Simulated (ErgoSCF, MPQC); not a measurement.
# AlH3S (SMILES [AlH2][SH]), step by step

Aim: a series of 17 runs (HF/pc-0, HF/pc-1, HF/pc-2, BP86/6-31G*, UBP86/6-31G*) of AlH3S and its partners. Among other things, some runs vary the SCF convergence threshold. 

The results are computed with ErgoSCF 3.8, MPQC 2.3.1.

11 further runs of the same task are left out: 11 set aside as unsound or not needed. Runs told in other sessions of the task aren't counted.

## (1) The structure to begin with

AlH3S has 5 atoms, charge 0, and is taken as a singlet. SMILES: `[AlH2][SH]`. Geometry: relaxed at PBE0-D4/def2-TZVP.

Bond lengths: Al1–S2 2.181 Å, Al1–H3 1.579 Å, Al1–H4 1.581 Å, S2–H5 1.344 Å. Angles: Al1–S2–H5 93.7°, S2–Al1–H3 116.5°, S2–Al1–H4 118.9°, H3–Al1–H4 124.6°.

## (2) A single-point energy at HF/pc-0 (run 1)

Input file run.inp:

```
set_nthreads(1)
molecule_inline
Al    -1.16426027    -0.12132042    -0.34336324
S      2.13368977    -0.64836503     2.07227367
H     -3.74487026    -1.22851095     0.66348284
H     -0.83355819     1.31524938    -2.94116974
H      3.70329629     0.54386318     0.47054181
EOF
charge = 0
scf.max_number_of_iterations = 70
scf.output_mulliken_pop = 1
tmpdir = "."
scf.use_diagonalization = 1
basis = "pc-0"
run "HF"
```

The basis set pc-0 is read from a file made from the Basis Set Exchange's data (not shown).

The run is started by

```
$ ergo run.inp
```

The log of the run:

```text
INMA ERGO version 3.8
INMA reading input from file run.inp
INMA Al (charge=13.0) -1.164260 -0.121320 -0.343363
INMA S (charge=16.0) 2.133690 -0.648365 2.072274
INMA H (charge=1.0) -3.744870 -1.228511 0.663483
INMA H (charge=1.0) -0.833558 1.315249 -2.941170
INMA H (charge=1.0) 3.703296 0.543863 0.470542
INMA  charge := 0
INMA  max_number_of_iterations := 70
INMA  output_mulliken_pop := 1
INMA  use_diagonalization := 1
INMA  basis := pc-0
INMA Basis really set to pc-0
INMA running HF
INMA Running HF
INSC SCF_general constructor, number of basis functions: 32
INSC Min internuclear distance:      2.53981 a.u.  =      1.34401 Angstrom
INSC Max internuclear distance:      7.65857 a.u.  =      4.05274 Angstrom
INSC Euclidean norm of overlap matrix =          3.05443027499  (acc 1.49e-08)
INSC Euclidean norm of invCholFactor after truncation =          6.91515187949
INSC Beginning of SCF cycle 1
INSC nuclearEnergy, energy_2el, energy = 73.814900, 216.156293, -499.649484
INSC Energy   1 =       -499.64948389922
INSC maxabs FDS-SDF is     19.1
INDE E_HOMO =         -0.85449664962
INDE E_LUMO =         -0.76466571744
INSC Beginning of SCF cycle 2
INSC nuclearEnergy, energy_2el, energy = 73.814900, 359.537741, -635.396311
INSC Energy   2 =       -635.39631111145
INSC maxabs FDS-SDF is    0.929
INSC using DIIS to get combined Fock matrix, number of iters used for DIIS:  2
INDE E_HOMO =          0.08814546034
INDE E_LUMO =          0.21424498905
INSC Beginning of SCF cycle 3
INSC nuclearEnergy, energy_2el, energy = 73.814900, 294.361512, -634.992229
INSC Energy   3 =       -634.99222924272  ( diff      0.404081868729691 )
INSC maxabs FDS-SDF is    0.729
INSC restarting DIIS because energy did not improve.
INSC mixing best Fock matrix so far with next one, stepLength =   0.400000
INDE E_HOMO =         -0.61470842752
INDE E_LUMO =         -0.29466760581
INSC Beginning of SCF cycle 4
INSC nuclearEnergy, energy_2el, energy = 73.814900, 345.054931, -638.771170
INSC Energy   4 =       -638.77116960197  ( diff     -3.374858490517113 )
INSC maxabs FDS-SDF is    0.631
INSC mixing best Fock matrix so far with next one, stepLength =   0.400000
INSC increased steplength by factor 1.1, stepLength =   0.440000
INDE E_HOMO =         -0.45586108817
INDE E_LUMO =         -0.08609225369
INSC Beginning of SCF cycle 5
INSC nuclearEnergy, energy_2el, energy = 73.814900, 333.100917, -640.298497
INSC Energy   5 =       -640.29849681171  ( diff     -1.527327209743248 )
INSC maxabs FDS-SDF is    0.362
INSC mixing best Fock matrix so far with next one, stepLength =   0.440000
INSC increased steplength by factor 1.1, stepLength =   0.484000
INDE E_HOMO =         -0.31967163912
INDE E_LUMO =          0.00476837042
INSC Beginning of SCF cycle 6
INSC nuclearEnergy, energy_2el, energy = 73.814900, 326.030887, -640.738315
INSC Energy   6 =       -640.73831492208  ( diff     -0.439818110361330 )
INSC maxabs FDS-SDF is    0.204
INSC mixing best Fock matrix so far with next one, stepLength =   0.484000
INSC increased steplength by factor 1.1, stepLength =   0.532400
INDE E_HOMO =         -0.31384108911
INDE E_LUMO =          0.03823125213
INSC Beginning of SCF cycle 7
INSC nuclearEnergy, energy_2el, energy = 73.814900, 322.643846, -640.839725
INSC Energy   7 =       -640.83972490434  ( diff     -0.101409982267569 )
INSC maxabs FDS-SDF is    0.107
INSC mixing best Fock matrix so far with next one, stepLength =   0.532400
INSC increased steplength by factor 1.1, stepLength =   0.585640
INDE E_HOMO =         -0.34018734254
INDE E_LUMO =          0.04608911502
INSC Beginning of SCF cycle 8
INSC nuclearEnergy, energy_2el, energy = 73.814900, 321.105268, -640.862463
INSC Energy   8 =       -640.86246311260  ( diff     -0.022738208254168 )
INSC maxabs FDS-SDF is   0.0474
INSC using DIIS to get combined Fock matrix, number of iters used for DIIS:  1
INDE E_HOMO =         -0.38265257665
INDE E_LUMO =          0.04302063725
INSC Beginning of SCF cycle 9
INSC nuclearEnergy, energy_2el, energy = 73.814900, 319.983175, -640.867937
INSC Energy   9 =       -640.86793657100  ( diff     -0.005473458400729 )
INSC maxabs FDS-SDF is  0.00419
INSC using DIIS to get combined Fock matrix, number of iters used for DIIS:  2
INDE E_HOMO =         -0.39310898076
INDE E_LUMO =          0.03529344577
INSC Beginning of SCF cycle 10
INSC nuclearEnergy, energy_2el, energy = 73.814900, 320.089762, -640.868054
INSC Energy  10 =       -640.86805388639  ( diff     -0.000117315389502 )
INSC maxabs FDS-SDF is 0.000948
INSC using DIIS to get combined Fock matrix, number of iters used for DIIS:  3
INDE E_HOMO =         -0.39189802472
INDE E_LUMO =          0.03482446257
INSC Beginning of SCF cycle 11
INSC nuclearEnergy, energy_2el, energy = 73.814900, 320.065836, -640.868063
INSC Energy  11 =       -640.86806289681  ( diff     -0.000009010426425 )
INSC maxabs FDS-SDF is 0.000273
INSC using DIIS to get combined Fock matrix, number of iters used for DIIS:  4
INDE E_HOMO =         -0.39236663512
INDE E_LUMO =          0.03482340402
INSC Beginning of SCF cycle 12
INSC nuclearEnergy, energy_2el, energy = 73.814900, 320.069279, -640.868064
INSC Energy  12 =       -640.86806358466  ( diff     -0.000000687849024 )
INSC maxabs FDS-SDF is 4.45e-05
INSC using DIIS to get combined Fock matrix, number of iters used for DIIS:  5
INDE E_HOMO =         -0.39235928566
INDE E_LUMO =          0.03481787268
INSC Beginning of SCF cycle 13
INSC nuclearEnergy, energy_2el, energy = 73.814900, 320.069089, -640.868064
INSC Energy  13 =       -640.86806362069  ( diff     -0.000000036024517 )
INSC maxabs FDS-SDF is  1.1e-05
INSC using DIIS to get combined Fock matrix, number of iters used for DIIS:  6
INDE E_HOMO =         -0.39236024317
INDE E_LUMO =          0.03481933236
INSC Beginning of SCF cycle 14
INSC nuclearEnergy, energy_2el, energy = 73.814900, 320.069113, -640.868064
INSC Energy  14 =       -640.86806362311  ( diff     -0.000000002419483 )
INSC maxabs FDS-SDF is 1.67e-06
INSC using DIIS to get combined Fock matrix, number of iters used for DIIS:  7
INDE E_HOMO =         -0.39236049375
INDE E_LUMO =          0.03481918717
INSC Beginning of SCF cycle 15
INSC nuclearEnergy, energy_2el, energy = 73.814900, 320.069120, -640.868064
INSC Energy  15 =       -640.86806362314  ( diff     -0.000000000032628 )
INSC maxabs FDS-SDF is  1.4e-07
RESC CONVERGED after  15 iterations.
RESC FINAL ENERGY:       -640.86806362314
TISC Main SCF loop took      1.85 usr cpu s       0.03 sys cpu s       1.88 wall s
INSC SCF: dipole_moment_x [atomic units] =      -0.14774000
INSC SCF: dipole_moment_y [atomic units] =       0.35452083
INSC SCF: dipole_moment_z [atomic units] =      -0.73894120
INSC Sum of Mulliken charges (electrons):      32.0000000
INSC Mulliken charge of atom 0 =       0.8699285
INSC Mulliken charge of atom 1 =      -0.4401251
INSC Mulliken charge of atom 2 =      -0.2822664
INSC Mulliken charge of atom 3 =      -0.2834950
INSC Mulliken charge of atom 4 =       0.1359580
INSC Sum of Mulliken atomic charges:       0.0000000
```

Wall time 2.2 s (1 thread of Arm Neoverse V2, shared host).

## (3) A single-point energy at HF/pc-1 (run 2)

run.inp: that of step 2 with these lines changed.

```diff
@@ -13,3 +13,3 @@
 scf.use_diagonalization = 1
-basis = "pc-0"
+basis = "pc-1"
 run "HF"
```

The basis set pc-1 is read from a file made from the Basis Set Exchange's data (not shown).

The run is started by

```
$ ergo run.inp
```

The log of the run:

```text
INMA ERGO version 3.8
INMA reading input from file run.inp
INMA Al (charge=13.0) -1.164260 -0.121320 -0.343363
INMA S (charge=16.0) 2.133690 -0.648365 2.072274
INMA H (charge=1.0) -3.744870 -1.228511 0.663483
INMA H (charge=1.0) -0.833558 1.315249 -2.941170
INMA H (charge=1.0) 3.703296 0.543863 0.470542
INMA  charge := 0
INMA  max_number_of_iterations := 70
INMA  output_mulliken_pop := 1
INMA  use_diagonalization := 1
INMA  basis := pc-1
INMA Basis really set to pc-1
INMA running HF
INMA Running HF
INSC SCF_general constructor, number of basis functions: 51
INSC Min internuclear distance:      2.53981 a.u.  =      1.34401 Angstrom
INSC Max internuclear distance:      7.65857 a.u.  =      4.05274 Angstrom
INSC Euclidean norm of overlap matrix =          3.86490928481  (acc 1.49e-08)
INSC Euclidean norm of invCholFactor after truncation =          5.92318708989
INSC Beginning of SCF cycle 1
INSC nuclearEnergy, energy_2el, energy = 73.814900, 165.104554, -299.926133
INSC Energy   1 =       -299.92613309296
INSC maxabs FDS-SDF is     15.6
INDE E_HOMO =         -1.63398989258
INDE E_LUMO =         -1.58209281077
INSC Beginning of SCF cycle 2
INSC nuclearEnergy, energy_2el, energy = 73.814900, 371.873906, -629.298814
INSC Energy   2 =       -629.29881358706
INSC maxabs FDS-SDF is     1.14
INSC using DIIS to get combined Fock matrix, number of iters used for DIIS:  2
INDE E_HOMO =         -0.00025902510
INDE E_LUMO =          0.02616407802
INSC Beginning of SCF cycle 3
INSC nuclearEnergy, energy_2el, energy = 73.814900, 295.640516, -627.473597
INSC Energy   3 =       -627.47359717173  ( diff      1.825216415335262 )
INSC maxabs FDS-SDF is    0.678
INSC restarting DIIS because energy did not improve.
INSC mixing best Fock matrix so far with next one, stepLength =   0.400000
INDE E_HOMO =         -0.62925706011
INDE E_LUMO =         -0.61953813373
INSC Beginning of SCF cycle 4
INSC nuclearEnergy, energy_2el, energy = 73.814900, 358.617774, -636.021794
INSC Energy   4 =       -636.02179399801  ( diff     -6.722980410948367 )
INSC maxabs FDS-SDF is    0.572
INSC mixing best Fock matrix so far with next one, stepLength =   0.400000
INSC increased steplength by factor 1.1, stepLength =   0.440000
INDE E_HOMO =         -0.39052065924
INDE E_LUMO =         -0.20365536737
INSC Beginning of SCF cycle 5
INSC nuclearEnergy, energy_2el, energy = 73.814900, 343.839757, -639.377353
INSC Energy   5 =       -639.37735275266  ( diff     -3.355558754651611 )
INSC maxabs FDS-SDF is    0.417
INSC mixing best Fock matrix so far with next one, stepLength =   0.440000
INSC increased steplength by factor 1.1, stepLength =   0.484000
INDE E_HOMO =         -0.24401923140
INDE E_LUMO =         -0.00012152801
INSC Beginning of SCF cycle 6
INSC nuclearEnergy, energy_2el, energy = 73.814900, 331.772575, -640.721658
INSC Energy   6 =       -640.72165849309  ( diff     -1.344305740427330 )
INSC maxabs FDS-SDF is    0.278
INSC mixing best Fock matrix so far with next one, stepLength =   0.484000
INSC increased steplength by factor 1.1, stepLength =   0.532400
INDE E_HOMO =         -0.24241503346
INDE E_LUMO =          0.06220359137
INSC Beginning of SCF cycle 7
INSC nuclearEnergy, energy_2el, energy = 73.814900, 325.509367, -641.087150
INSC Energy   7 =       -641.08714960898  ( diff     -0.365491115892269 )
INSC maxabs FDS-SDF is    0.166
INSC mixing best Fock matrix so far with next one, stepLength =   0.532400
INSC increased steplength by factor 1.1, stepLength =   0.585640
INDE E_HOMO =         -0.29637475695
INDE E_LUMO =          0.06931881338
INSC Beginning of SCF cycle 8
INSC nuclearEnergy, energy_2el, energy = 73.814900, 322.712046, -641.176912
INSC Energy   8 =       -641.17691180722  ( diff     -0.089762198240805 )
INSC maxabs FDS-SDF is   0.0808
INSC using DIIS to get combined Fock matrix, number of iters used for DIIS:  1
INDE E_HOMO =         -0.37558248234
INDE E_LUMO =          0.05613106776
INSC Beginning of SCF cycle 9
INSC nuclearEnergy, energy_2el, energy = 73.814900, 320.704353, -641.202314
INSC Energy   9 =       -641.20231371192  ( diff     -0.025401904696082 )
INSC maxabs FDS-SDF is  0.00821
INSC using DIIS to get combined Fock matrix, number of iters used for DIIS:  2
INDE E_HOMO =         -0.39202487881
INDE E_LUMO =          0.04169150529
INSC Beginning of SCF cycle 10
INSC nuclearEnergy, energy_2el, energy = 73.814900, 320.935692, -641.203219
INSC Energy  10 =       -641.20321863234  ( diff     -0.000904920421249 )
INSC maxabs FDS-SDF is  0.00301
INSC using DIIS to get combined Fock matrix, number of iters used for DIIS:  3
INDE E_HOMO =         -0.38565700830
INDE E_LUMO =          0.04259669615
INSC Beginning of SCF cycle 11
INSC nuclearEnergy, energy_2el, energy = 73.814900, 320.846370, -641.203320
INSC Energy  11 =       -641.20331950460  ( diff     -0.000100872259964 )
INSC maxabs FDS-SDF is  0.00102
INSC using DIIS to get combined Fock matrix, number of iters used for DIIS:  4
INDE E_HOMO =         -0.38702143447
INDE E_LUMO =          0.04249673349
INSC Beginning of SCF cycle 12
INSC nuclearEnergy, energy_2el, energy = 73.814900, 320.867543, -641.203329
INSC Energy  12 =       -641.20332921691  ( diff     -0.000009712316228 )
INSC maxabs FDS-SDF is 0.000251
INSC using DIIS to get combined Fock matrix, number of iters used for DIIS:  5
INDE E_HOMO =         -0.38681766399
INDE E_LUMO =          0.04242212201
INSC Beginning of SCF cycle 13
INSC nuclearEnergy, energy_2el, energy = 73.814900, 320.865315, -641.203330
INSC Energy  13 =       -641.20332998894  ( diff     -0.000000772029807 )
INSC maxabs FDS-SDF is  7.3e-05
INSC using DIIS to get combined Fock matrix, number of iters used for DIIS:  6
INDE E_HOMO =         -0.38683966053
INDE E_LUMO =          0.04244246816
INSC Beginning of SCF cycle 14
INSC nuclearEnergy, energy_2el, energy = 73.814900, 320.865701, -641.203330
INSC Energy  14 =       -641.20333006809  ( diff     -0.000000079145025 )
INSC maxabs FDS-SDF is 1.94e-05
INSC using DIIS to get combined Fock matrix, number of iters used for DIIS:  7
INDE E_HOMO =         -0.38683310890
INDE E_LUMO =          0.04243807433
INSC Beginning of SCF cycle 15
INSC nuclearEnergy, energy_2el, energy = 73.814900, 320.865657, -641.203330
INSC Energy  15 =       -641.20333007194  ( diff     -0.000000003854552 )
INSC maxabs FDS-SDF is  3.6e-06
INSC using DIIS to get combined Fock matrix, number of iters used for DIIS:  8
INDE E_HOMO =         -0.38683320341
INDE E_LUMO =          0.04243848027
INSC Beginning of SCF cycle 16
INSC nuclearEnergy, energy_2el, energy = 73.814900, 320.865652, -641.203330
INSC Energy  16 =       -641.20333007216  ( diff     -0.000000000218051 )
INSC maxabs FDS-SDF is 8.98e-07
INSC using DIIS to get combined Fock matrix, number of iters used for DIIS:  9
INDE E_HOMO =         -0.38683265944
INDE E_LUMO =          0.04243859297
INSC Beginning of SCF cycle 17
INSC nuclearEnergy, energy_2el, energy = 73.814900, 320.865644, -641.203330
INSC Energy  17 =       -641.20333007217  ( diff     -0.000000000007958 )
INSC maxabs FDS-SDF is 2.01e-07
INSC using DIIS to get combined Fock matrix, number of iters used for DIIS: 10
INDE E_HOMO =         -0.38683270206
INDE E_LUMO =          0.04243862579
INSC Beginning of SCF cycle 18
INSC nuclearEnergy, energy_2el, energy = 73.814900, 320.865644, -641.203330
INSC Energy  18 =       -641.20333007217  ( diff     -0.000000000001023 )
INSC maxabs FDS-SDF is 2.65e-08
RESC CONVERGED after  18 iterations.
RESC FINAL ENERGY:       -641.20333007217
TISC Main SCF loop took     11.71 usr cpu s       0.04 sys cpu s      11.75 wall s
INSC SCF: dipole_moment_x [atomic units] =      -0.13968479
INSC SCF: dipole_moment_y [atomic units] =       0.25638125
INSC SCF: dipole_moment_z [atomic units] =      -0.54838893
INSC Sum of Mulliken charges (electrons):      32.0000000
INSC Mulliken charge of atom 0 =       0.9527835
INSC Mulliken charge of atom 1 =      -0.4926611
INSC Mulliken charge of atom 2 =      -0.2985085
INSC Mulliken charge of atom 3 =      -0.2975187
INSC Mulliken charge of atom 4 =       0.1359048
INSC Sum of Mulliken atomic charges:      -0.0000000
```

Wall time 12 s (1 thread of Arm Neoverse V2, shared host).

Runs 3 to 16 aren't shown in full; the table further down has their settings and results.

(Continued in part 2 of 2.)
